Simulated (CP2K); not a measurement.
**Si2H3F3 (SMILES F[Si](F)(F)[SiH3]) at BLYP-D3(BJ)/DZVP-MOLOPT-SR-GTH (core potential)**

Aim: the vertical singlet–triplet gap of Si2H3F3 at BLYP-D3(BJ)/DZVP-MOLOPT-SR-GTH (core potential), from 2 runs. 

The results are computed with CP2K 2026.2.

3 further runs of the same task are left out: 1 that didn't finish, 2 set aside as unsound or not needed.

## 1. The structure to begin with

Si2H3F3 has 8 atoms, charge 0, and is taken as a singlet. SMILES: `F[Si](F)(F)[SiH3]`. The shape is that of a PBE0-D4/def2-TZVP optimisation.

Bond lengths: F1–Si2 1.582 Å, Si2–F3 1.582 Å, Si2–F4 1.582 Å, Si2–Si5 2.328 Å, Si5–H6 1.484 Å, Si5–H7 1.484 Å, Si5–H8 1.484 Å. Some angles: F1–Si2–F3 107.0°, F1–Si2–F4 107.0°, F1–Si2–Si5 111.9°, F3–Si2–F4 107.0°, F3–Si2–Si5 111.9°, F4–Si2–Si5 111.9°, Si2–Si5–H6 108.7°, Si2–Si5–H7 108.7°, Si2–Si5–H8 108.7°, H6–Si5–H7 110.2°.

## 2. The energy at BLYP-D3(BJ)/DZVP-MOLOPT-SR-GTH (core potential)

The input, job.inp:

```
&GLOBAL
   PROJECT_NAME job
   RUN_TYPE ENERGY
   PRINT_LEVEL MEDIUM
&END GLOBAL

&FORCE_EVAL
   METHOD QUICKSTEP
   &DFT
      BASIS_SET_FILE_NAME BASIS_MOLOPT
      POTENTIAL_FILE_NAME GTH_POTENTIALS
      &QS
         METHOD GPW
         EPS_DEFAULT 1.0E-10
      &END QS
      # real-space grids
      &MGRID
         CUTOFF 400
         REL_CUTOFF 50
         NGRIDS 4
      &END MGRID
      &POISSON
         PERIODIC NONE
         POISSON_SOLVER MULTIPOLE
      &END POISSON
      &SCF
         SCF_GUESS ATOMIC
         EPS_SCF 1.0E-06
         MAX_SCF 40
         &OT
            MINIMIZER DIIS
            PRECONDITIONER FULL_ALL
         &END OT
         &OUTER_SCF
            EPS_SCF 1.0E-06
            MAX_SCF 10
         &END OUTER_SCF
      &END SCF
      # exchange and correlation
      &XC
         &XC_FUNCTIONAL BLYP
         &END XC_FUNCTIONAL
         &VDW_POTENTIAL
            POTENTIAL_TYPE PAIR_POTENTIAL
            &PAIR_POTENTIAL
               TYPE DFTD3(BJ)
               PARAMETER_FILE_NAME dftd3.dat
               REFERENCE_FUNCTIONAL BLYP
               R_CUTOFF 15
            &END PAIR_POTENTIAL
         &END VDW_POTENTIAL
      &END XC
      &PRINT
         &MOMENTS
            PERIODIC F
            REFERENCE COM
            MAX_MOMENT 1
         &END MOMENTS
         &MO_CUBES
            NLUMO 3
            NHOMO -1
            WRITE_CUBE F
         &END MO_CUBES
         &HIRSHFELD OFF
         &END HIRSHFELD
      &END PRINT
   &END DFT
   &SUBSYS
      # vacuum box
      &CELL
         ABC 10.1 11.3 10
         PERIODIC NONE
      &END CELL
      &COORD
         UNIT bohr
         F      2.4764861    -2.0040546     2.8436599
         Si     1.0098696    -1.8717737     0.2428298
         F     -0.9057457    -4.1659012     0.2039014
         F      3.0152470    -2.3733070    -1.9159933
         Si    -1.0406722     1.9849683    -0.2883722
         H     -2.8829662     2.3203947     1.7988303
         H      0.8704079     4.0360771    -0.2320584
         H     -2.3683938     1.9660711    -2.7580553
      &END COORD
      &TOPOLOGY
         &CENTER_COORDINATES
         &END CENTER_COORDINATES
      &END TOPOLOGY
      &KIND F
         BASIS_SET DZVP-MOLOPT-SR-GTH-q7
         POTENTIAL GTH-BLYP-q7
      &END KIND
      &KIND Si
         BASIS_SET DZVP-MOLOPT-SR-GTH-q4
         POTENTIAL GTH-BLYP-q4
      &END KIND
      &KIND H
         BASIS_SET DZVP-MOLOPT-SR-GTH-q1
         POTENTIAL GTH-BLYP-q1
      &END KIND
   &END SUBSYS
&END FORCE_EVAL
```

Command:

```
$ OMP_NUM_THREADS=1 cp2k.psmp -i job.inp > job.out 2>&1
```

The program printed:

```text
CP2K| version string:                                       CP2K version 2026.2
[...]
 GLOBAL| Method name                                                        CP2K
[...]
 GLOBAL| Run type                                                         ENERGY
[...]
 DFT| Spin restricted Kohn-Sham (RKS) calculation                            RKS
 DFT| Multiplicity                                                             1
[...]
 DFT| Charge                                                                   0
[...]
 FUNCTIONAL| BECKE88:
 FUNCTIONAL| LYP:
[...]
 QS| Method:                                                                 GPW
[...]
 QS| Density cutoff [a.u.]:                                                200.0
[...]
 QS| Relative density cutoff [a.u.]:                                        25.0
[...]
                             - Atoms:                                          8
[...]
                             - Spherical basis functions:                     80
[...]
 Number of electrons:                                                         32
[...]
     1 OT DIIS     0.15E+00    1.9     0.20942459       -79.1376024834 -7.91E+01
[...]
     4 OT DIIS     0.15E+00    2.0     0.00000022       -82.4788451660 -2.81E-10
  *** SCF run converged in     4 steps ***
[...]
  Overlap energy of the core charge distribution:               0.00000005618186
  Self energy of the core charge distribution:               -218.66766132475539
  Core Hamiltonian energy:                                     60.70513181725408
  Hartree energy:                                              93.00533703854921
  Exchange-correlation energy:                                -17.50919634769370
  Dispersion energy:                                           -0.01245640549610
  Total energy:                                               -82.47884516596000
[...]
                     Mulliken Population Analysis
 #  Atom  Element  Kind  Atomic population                           Net charge
       1     F        1          7.295962                             -0.295962
       2     Si       2          3.123409                              0.876591
       3     F        1          7.299455                             -0.299455
       4     F        1          7.296572                             -0.296572
       5     Si       2          4.116502                             -0.116502
       6     H        3          0.956261                              0.043739
       7     H        3          0.955669                              0.044331
       8     H        3          0.956171                              0.043829
 # Total charge                             32.000000                 -0.000000
[...]
  Dipole moment [Debye]
    X= -0.1017925E+01 Y=  0.1874284E+01 Z= -0.2554456E+00  Total=      2.1481075
[...]
 HOMO - LUMO gap [eV] :    7.160833
 ENERGY| Total FORCE_EVAL ( QS ) energy [hartree]            -82.478845165959996
[...]
```

Run time: 94 s. Hardware: 1 thread of Intel Xeon at 2.70GHz, shared host; peak memory 0.93 GiB.

## 3. The triplet at the same level

The input, molecule.inp:

```
&GLOBAL
    PROJECT molecule
    RUN_TYPE ENERGY
    PRINT_LEVEL MEDIUM
&END
&FORCE_EVAL
    METHOD QUICKSTEP
    &DFT
        BASIS_SET_FILE_NAME BASIS_MOLOPT
        POTENTIAL_FILE_NAME GTH_POTENTIALS
        MULTIPLICITY 3
        UKS T
        &QS
            METHOD GPW
            EPS_DEFAULT 1.0E-10
        &END
        &MGRID
            CUTOFF 400
            REL_CUTOFF 50
            NGRIDS 4
        &END
        &POISSON
            PERIODIC NONE
            POISSON_SOLVER MULTIPOLE
        &END
        &SCF
            SCF_GUESS ATOMIC
            EPS_SCF 1.0E-05
            MAX_SCF 40
            &OT
                MINIMIZER DIIS
                PRECONDITIONER FULL_ALL
            &END
            &OUTER_SCF
                EPS_SCF 1.0E-05
                MAX_SCF 2
            &END
        &END
        &XC
            &XC_FUNCTIONAL BLYP
            &END
            &VDW_POTENTIAL
                POTENTIAL_TYPE PAIR_POTENTIAL
                &PAIR_POTENTIAL
                    TYPE DFTD3(BJ)
                    PARAMETER_FILE_NAME dftd3.dat
                    REFERENCE_FUNCTIONAL BLYP
                    R_CUTOFF 15
                &END
            &END
        &END
        &PRINT
            &MOMENTS
                PERIODIC F
                REFERENCE COM
                MAX_MOMENT 1
            &END
            &MO_CUBES
                NLUMO 2
                NHOMO -1
                WRITE_CUBE F
            &END
            &HIRSHFELD OFF
            &END
        &END
    &END
    &SUBSYS
        &CELL
            ABC 10.1 11.3 10
            PERIODIC NONE
        &END
        &COORD
            UNIT bohr
            F      2.4764861    -2.0040546     2.8436599
            Si     1.0098696    -1.8717737     0.2428298
            F     -0.9057457    -4.1659012     0.2039014
            F      3.0152470    -2.3733070    -1.9159933
            Si    -1.0406722     1.9849683    -0.2883722
            H     -2.8829662     2.3203947     1.7988303
            H      0.8704079     4.0360771    -0.2320584
            H     -2.3683938     1.9660711    -2.7580553
        &END
        &TOPOLOGY
            &CENTER_COORDINATES
            &END
        &END
        &KIND F
            BASIS_SET DZVP-MOLOPT-SR-GTH-q7
            POTENTIAL GTH-BLYP-q7
        &END
        &KIND Si
            BASIS_SET DZVP-MOLOPT-SR-GTH-q4
            POTENTIAL GTH-BLYP-q4
        &END
        &KIND H
            BASIS_SET DZVP-MOLOPT-SR-GTH-q1
            POTENTIAL GTH-BLYP-q1
        &END
    &END
&END
```

Command:

```
$ OMP_NUM_THREADS=1 cp2k.psmp molecule.inp > molecule.out
```

The program printed, shortened:

```text
CP2K| version string:                                       CP2K version 2026.2
[...]
 GLOBAL| Method name                                                        CP2K
[...]
 GLOBAL| Run type                                                         ENERGY
[...]
 DFT| Spin unrestricted (spin-polarized) Kohn-Sham calculation               UKS
 DFT| Multiplicity                                                             3
[...]
 DFT| Charge                                                                   0
[...]
 FUNCTIONAL| BECKE88:
 FUNCTIONAL| LYP:
[...]
 QS| Method:                                                                 GPW
[...]
 QS| Density cutoff [a.u.]:                                                200.0
[...]
 QS| Relative density cutoff [a.u.]:                                        25.0
[...]
                             - Atoms:                                          8
[...]
                             - Spherical basis functions:                     80
[...]
 Number of electrons:                                                         17
[...]
     1 OT DIIS     0.15E+00    3.5     0.11551780       -78.8565997089 -7.89E+01
[...]
    22 OT DIIS     0.15E+00    4.0     0.00000925       -82.2360934153 -1.08E-06
  *** SCF run converged in    22 steps ***
[...]
  Overlap energy of the core charge distribution:               0.00000005618186
  Self energy of the core charge distribution:               -218.66766132475539
  Core Hamiltonian energy:                                     60.76131516850599
  Hartree energy:                                              93.15075756942964
  Exchange-correlation energy:                                -17.46804847919775
  Dispersion energy:                                           -0.01245640549610
  Total energy:                                               -82.23609341533171
[...]
                     Mulliken Population Analysis
 #  Atom  Element  Kind  Atomic population (alpha,beta) Net charge  Spin moment
       1     F        1         3.628832     3.586039    -0.214872     0.042793
       2     Si       2         2.170069     1.244785     0.585146     0.925284
       3     F        1         3.655180     3.605968    -0.261148     0.049212
[...]
  Dipole moment [Debye]
    X= -0.9201386E+00 Y=  0.1977786E+01 Z= -0.2546370E+00  Total=      2.1961634
[...]
 HOMO - LUMO gap [eV] :    1.157439
 ENERGY| Total FORCE_EVAL ( QS ) energy [hartree]            -82.236093415331709
[...]
```

Run time: 4.2 min. Hardware: 1 thread of Intel Xeon at 2.70GHz, shared host; peak memory 1.2 GiB.

## 4. Results

At BLYP-D3(BJ)/DZVP-MOLOPT-SR-GTH (core potential):

```
                                        quantity          value
                           singlet: total energy   -82.47885 Eh
                          singlet: dipole moment         2.15 D
                            singlet: HOMO energy       -8.02 eV
                            singlet: LUMO energy       -0.86 eV
                          singlet: HOMO–LUMO gap        7.16 eV
                      singlet: dispersion energy  -32.70 kJ/mol
                           triplet: total energy   -82.23609 Eh
                          triplet: dipole moment         2.20 D
     triplet: HOMO energy (highest over α and β)       -1.78 eV
                      triplet: dispersion energy  -32.70 kJ/mol
                                   triplet: ⟨S²⟩          2.003
vertical energy of the triplet above the singlet       6.606 eV
```

What this shows: At this shape the triplet lies 6.61 eV (152 kcal/mol) above the singlet.
